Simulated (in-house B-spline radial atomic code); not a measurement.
# Fl⁺: a test of the first knot, part 2 of 2

Aim: see how the result and the number of iterations for Fl⁺ depend on the first knot.

Calculated with an in-house B-spline radial atomic code; non-relativistic LDA (VWN5), spin-polarised. Aim: see how the result and the number of iterations for Fl⁺ depend on the first knot.

### 5 First knot 0.000877

Settings of the run:

```ini
Z = 114
electrons = 113.0
configuration = [Rn] 5f14 6d10 7s2 7p1
hamiltonian = nr
method = lda,vwn
spin_polarised = True
knot_spacing = 0.22
spline_order = 8
gauss_points = 12
box_radius = 35.29
first_knot = 0.000877
max_iterations = 70
damping = 0.5
damped_steps = 3
diis_vectors = 10
tolerance = 1e-08
start = Thomas-Fermi
```

Main fields:

```text
status: converged
scf [iteration, energy, orbital gradient]:
  - [1, -42673.2820186, 1.31]
  - [2, -42672.4052376, 0.627]
  - [3, -42683.806328, 0.0263]
  - [4, -42683.8198646, 0.00884]
  - [5, -42683.8215026, 0.00309]
  - [6, -42683.8216283, 0.000966]
  - [7, -42683.8216638, 0.000145]
  - [8, -42683.821664, 3.16e-05]
  - [9, -42683.821664, 4.24e-06]
  - [10, -42683.821664, 3.76e-07]
energy [hartree]: {"total": -42683.821664, "kinetic": 42674.5205874, "nuclear": -101095.790188, "coulomb": 16341.6528381, "xc": -604.204901112}
orbitals [hartree, bohr; first row names the columns]:
  - ["name", "occ", "eps", "<r>"]
  - ["1s up", 1.0, -5759.7503, 0.01325]
  - ["1s down", 1.0, -5759.75, 0.01325]
  - ["2s up", 1.0, -1044.2135, 0.055026]
  - ["2s down", 1.0, -1044.2134, 0.055026]
  - ["2p up", 3.0, -1017.5216, 0.046281]
  - ["2p down", 3.0, -1017.5214, 0.046281]
  - ["3s up", 1.0, -283.47841, 0.13482]
  - ["3s down", 1.0, -283.47828, 0.13482]
  - ["3p up", 3.0, -269.74659, 0.12719]
  - ["3p down", 3.0, -269.74643, 0.12719]
  - ["3d up", 5.0, -243.98459, 0.1093]
  - ["3d down", 5.0, -243.98445, 0.1093]
  - ["4s up", 1.0, -81.163351, 0.27755]
  - ["4s down", 1.0, -81.163136, 0.27755]
  - ["4p up", 3.0, -74.348581, 0.27422]
  - ["4p down", 3.0, -74.348356, 0.27422]
  - ["4d up", 5.0, -61.498541, 0.26495]
  - ["4d down", 5.0, -61.498325, 0.26495]
  - ["5s up", 1.0, -20.553348, 0.53913]
  - ["5s down", 1.0, -20.552951, 0.53913]
  - ["5p up", 3.0, -17.535939, 0.55063]
  - ["5p down", 3.0, -17.535519, 0.55063]
  - ["4f up", 7.0, -43.354806, 0.24313]
  - ["4f down", 7.0, -43.354608, 0.24313]
  - ["5d up", 5.0, -12.023734, 0.57771]
  - ["5d down", 5.0, -12.023266, 0.5777]
  - ["6s up", 1.0, -3.7983124, 1.11]
  - ["6s down", 1.0, -3.7971609, 1.1098]
  - ["6p up", 3.0, -2.7604206, 1.1948]
  - ["6p down", 3.0, -2.7590119, 1.1942]
  - ["5f up", 7.0, -4.8979579, 0.64624]
  - ["5f down", 7.0, -4.8973692, 0.64622]
  - ["6d up", 5.0, -1.1034068, 1.4869]
  - ["6d down", 5.0, -1.0996998, 1.4824]
  - ["7s up", 1.0, -0.5649453, 2.775]
  - ["7s down", 1.0, -0.54601587, 2.7657]
  - ["7p up", 1.0, -0.36202038, 3.3149]
sum_r [bohr^k]: {"-1": 886.8052, "1": 63.08919, "2": 82.89259}
energy_minus_base [hartree]: -4.99319867e-07
```

Run time: 0.09 s. Hardware: 1 thread, shared host.

### 6 First knot 0.00263

Settings: those of step 5 with these lines changed.

```diff
@@ -10,3 +10,3 @@
 box_radius = 35.29
-first_knot = 0.000877
+first_knot = 0.00263
 max_iterations = 70
```

Main fields:

```text
status: converged
scf [iteration, energy, orbital gradient]:
  - [1, -42673.2819561, 1.34]
  - [2, -42672.4051099, 0.627]
  - [3, -42683.8063289, 0.0263]
  - [4, -42683.8198648, 0.00883]
  - [5, -42683.8215026, 0.00309]
  - [6, -42683.8216283, 0.000967]
  - [7, -42683.8216638, 0.000145]
  - [8, -42683.821664, 3.16e-05]
  - [9, -42683.8216641, 4.24e-06]
  - [10, -42683.8216641, 3.75e-07]
energy [hartree]: {"total": -42683.8216641, "kinetic": 42674.5205898, "nuclear": -101095.790193, "coulomb": 16341.6528403, "xc": -604.204901132}
orbitals [hartree, bohr; first row names the columns]:
  - ["name", "occ", "eps", "<r>"]
  - ["1s up", 1.0, -5759.7503, 0.01325]
  - ["1s down", 1.0, -5759.75, 0.01325]
  - ["2s up", 1.0, -1044.2135, 0.055026]
  - ["2s down", 1.0, -1044.2134, 0.055026]
  - ["2p up", 3.0, -1017.5216, 0.046281]
  - ["2p down", 3.0, -1017.5214, 0.046281]
  - ["3s up", 1.0, -283.47841, 0.13482]
  - ["3s down", 1.0, -283.47828, 0.13482]
  - ["3p up", 3.0, -269.74659, 0.12719]
  - ["3p down", 3.0, -269.74643, 0.12719]
  - ["3d up", 5.0, -243.98459, 0.1093]
  - ["3d down", 5.0, -243.98445, 0.1093]
  - ["4s up", 1.0, -81.163351, 0.27755]
  - ["4s down", 1.0, -81.163135, 0.27755]
  - ["4p up", 3.0, -74.348581, 0.27422]
  - ["4p down", 3.0, -74.348356, 0.27422]
  - ["4d up", 5.0, -61.498541, 0.26495]
  - ["4d down", 5.0, -61.498325, 0.26495]
  - ["5s up", 1.0, -20.553348, 0.53913]
  - ["5s down", 1.0, -20.552951, 0.53913]
  - ["5p up", 3.0, -17.535939, 0.55063]
  - ["5p down", 3.0, -17.535519, 0.55063]
  - ["4f up", 7.0, -43.354806, 0.24313]
  - ["4f down", 7.0, -43.354608, 0.24313]
  - ["5d up", 5.0, -12.023734, 0.57771]
  - ["5d down", 5.0, -12.023266, 0.5777]
  - ["6s up", 1.0, -3.7983124, 1.11]
  - ["6s down", 1.0, -3.7971609, 1.1098]
  - ["6p up", 3.0, -2.7604206, 1.1948]
  - ["6p down", 3.0, -2.7590119, 1.1942]
  - ["5f up", 7.0, -4.8979579, 0.64624]
  - ["5f down", 7.0, -4.8973692, 0.64622]
  - ["6d up", 5.0, -1.1034068, 1.4869]
  - ["6d down", 5.0, -1.0996998, 1.4824]
  - ["7s up", 1.0, -0.5649453, 2.775]
  - ["7s down", 1.0, -0.54601587, 2.7657]
  - ["7p up", 1.0, -0.36202038, 3.3149]
sum_r [bohr^k]: {"-1": 886.8052, "1": 63.08919, "2": 82.89259}
energy_minus_base [hartree]: -5.1574898e-07
```

Run time: 0.09 s. Hardware: 1 thread, shared host.

### 7 First knot 0.00877

Settings: those of step 6 with these lines changed.

```diff
@@ -10,3 +10,3 @@
 box_radius = 35.29
-first_knot = 0.00263
+first_knot = 0.00877
 max_iterations = 70
```

Main fields:

```text
status: converged
scf [iteration, energy, orbital gradient]:
  - [1, -42673.2821222, 2.0]
  - [2, -42672.4053458, 0.64]
  - [3, -42683.8063242, 0.0242]
  - [4, -42683.8198612, 0.00838]
  - [5, -42683.8214992, 0.00302]
  - [6, -42683.8216249, 0.000999]
  - [7, -42683.8216603, 0.000142]
  - [8, -42683.8216606, 3.25e-05]
  - [9, -42683.8216606, 4.04e-06]
  - [10, -42683.8216606, 3.7e-07]
energy [hartree]: {"total": -42683.8216606, "kinetic": 42674.5205946, "nuclear": -101095.790206, "coulomb": 16341.6528503, "xc": -604.204899414}
orbitals [hartree, bohr; first row names the columns]:
  - ["name", "occ", "eps", "<r>"]
  - ["1s up", 1.0, -5759.7503, 0.01325]
  - ["1s down", 1.0, -5759.75, 0.01325]
  - ["2s up", 1.0, -1044.2135, 0.055026]
  - ["2s down", 1.0, -1044.2134, 0.055026]
  - ["2p up", 3.0, -1017.5216, 0.046281]
  - ["2p down", 3.0, -1017.5214, 0.046281]
  - ["3s up", 1.0, -283.47841, 0.13482]
  - ["3s down", 1.0, -283.47828, 0.13482]
  - ["3p up", 3.0, -269.74659, 0.12719]
  - ["3p down", 3.0, -269.74643, 0.12719]
  - ["3d up", 5.0, -243.98459, 0.1093]
  - ["3d down", 5.0, -243.98445, 0.1093]
  - ["4s up", 1.0, -81.163351, 0.27755]
  - ["4s down", 1.0, -81.163136, 0.27755]
  - ["4p up", 3.0, -74.348581, 0.27422]
  - ["4p down", 3.0, -74.348356, 0.27422]
  - ["4d up", 5.0, -61.498541, 0.26495]
  - ["4d down", 5.0, -61.498325, 0.26495]
  - ["5s up", 1.0, -20.553348, 0.53913]
  - ["5s down", 1.0, -20.55295, 0.53913]
  - ["5p up", 3.0, -17.535938, 0.55063]
  - ["5p down", 3.0, -17.535519, 0.55063]
  - ["4f up", 7.0, -43.354806, 0.24313]
  - ["4f down", 7.0, -43.354608, 0.24313]
  - ["5d up", 5.0, -12.023734, 0.57771]
  - ["5d down", 5.0, -12.023265, 0.5777]
  - ["6s up", 1.0, -3.7983125, 1.11]
  - ["6s down", 1.0, -3.797161, 1.1098]
  - ["6p up", 3.0, -2.7604207, 1.1948]
  - ["6p down", 3.0, -2.759012, 1.1942]
  - ["5f up", 7.0, -4.8979576, 0.64624]
  - ["5f down", 7.0, -4.8973689, 0.64622]
  - ["6d up", 5.0, -1.1034068, 1.4869]
  - ["6d down", 5.0, -1.0996998, 1.4824]
  - ["7s up", 1.0, -0.56494531, 2.775]
  - ["7s down", 1.0, -0.54601589, 2.7657]
  - ["7p up", 1.0, -0.36202038, 3.3149]
sum_r [bohr^k]: {"-1": 886.8052, "1": 63.08919, "2": 82.89258}
energy_minus_base [hartree]: 2.90493335e-06
```

Wall time 0.08 s (1 thread, shared host).

### 8 First knot 0.0263

Settings: those of step 7 with these lines changed.

```diff
@@ -10,3 +10,3 @@
 box_radius = 35.29
-first_knot = 0.00877
+first_knot = 0.0263
 max_iterations = 70
```

Main fields:

```text
status: converged
scf [iteration, energy, orbital gradient]:
  - [1, -42673.256955, 4.79]
  - [2, -42672.3801195, 0.641]
  - [3, -42683.7810557, 0.0242]
  - [4, -42683.7945929, 0.00841]
  - [5, -42683.796231, 0.00303]
  - [6, -42683.7963567, 0.001]
  - [7, -42683.7963921, 0.000142]
  - [8, -42683.7963923, 3.25e-05]
  - [9, -42683.7963924, 4.04e-06]
  - [10, -42683.7963924, 3.71e-07]
energy [hartree]: {"total": -42683.7963924, "kinetic": 42674.218183, "nuclear": -101095.46402, "coulomb": 16341.6561952, "xc": -604.206750577}
orbitals [hartree, bohr; first row names the columns]:
  - ["name", "occ", "eps", "<r>"]
  - ["1s up", 1.0, -5759.7365, 0.01325]
  - ["1s down", 1.0, -5759.7362, 0.01325]
  - ["2s up", 1.0, -1044.2133, 0.055026]
  - ["2s down", 1.0, -1044.2132, 0.055026]
  - ["2p up", 3.0, -1017.5216, 0.046281]
  - ["2p down", 3.0, -1017.5214, 0.046281]
  - ["3s up", 1.0, -283.47837, 0.13482]
  - ["3s down", 1.0, -283.47824, 0.13482]
  - ["3p up", 3.0, -269.7466, 0.12719]
  - ["3p down", 3.0, -269.74644, 0.12719]
  - ["3d up", 5.0, -243.98459, 0.1093]
  - ["3d down", 5.0, -243.98445, 0.1093]
  - ["4s up", 1.0, -81.16334, 0.27755]
  - ["4s down", 1.0, -81.163125, 0.27755]
  - ["4p up", 3.0, -74.348583, 0.27422]
  - ["4p down", 3.0, -74.348358, 0.27422]
  - ["4d up", 5.0, -61.498541, 0.26495]
  - ["4d down", 5.0, -61.498325, 0.26495]
  - ["5s up", 1.0, -20.553345, 0.53913]
  - ["5s down", 1.0, -20.552947, 0.53913]
  - ["5p up", 3.0, -17.535939, 0.55063]
  - ["5p down", 3.0, -17.535519, 0.55063]
  - ["4f up", 7.0, -43.354807, 0.24313]
  - ["4f down", 7.0, -43.354608, 0.24313]
  - ["5d up", 5.0, -12.023734, 0.57771]
  - ["5d down", 5.0, -12.023265, 0.5777]
  - ["6s up", 1.0, -3.7983118, 1.11]
  - ["6s down", 1.0, -3.7971604, 1.1098]
  - ["6p up", 3.0, -2.7604208, 1.1948]
  - ["6p down", 3.0, -2.7590121, 1.1942]
  - ["5f up", 7.0, -4.8979577, 0.64624]
  - ["5f down", 7.0, -4.897369, 0.64622]
  - ["6d up", 5.0, -1.1034068, 1.4869]
  - ["6d down", 5.0, -1.0996998, 1.4824]
  - ["7s up", 1.0, -0.56494524, 2.775]
  - ["7s down", 1.0, -0.54601582, 2.7657]
  - ["7p up", 1.0, -0.36202041, 3.3149]
sum_r [bohr^k]: {"-1": 886.8023, "1": 63.08919, "2": 82.89259}
energy_minus_base [hartree]: 0.0252711494
```

Run time: 0.07 s. Hardware: 1 thread, shared host.

### 9 What each setting did

What follows sums up all 2 parts.

| run | outcome | iterations | energy less the reference (hartree) |
| --- | --- | --- | --- |
| reference | converged | 10 | 0 |
| first knot 8.77e-07 | converged | 8 | below noise |
| first knot 8.77e-06 | converged | 8 | below noise |
| first knot 8.77e-05 | converged | 9 | below noise |
| first knot 0.000877 | converged | 10 | below noise |
| first knot 0.00263 | converged | 10 | below noise |
| first knot 0.00877 | converged | 10 | below noise |
| first knot 0.0263 | converged | 10 | +0.0253 |

**Reading.** Of 7 changed inputs, 6 gave the reference energy within 1e-04 hartree and 1 converged to another value. The worst converged miss is +0.0253 hartree (first knot 0.0263): the first knot lies too far out to describe the region near the nucleus.
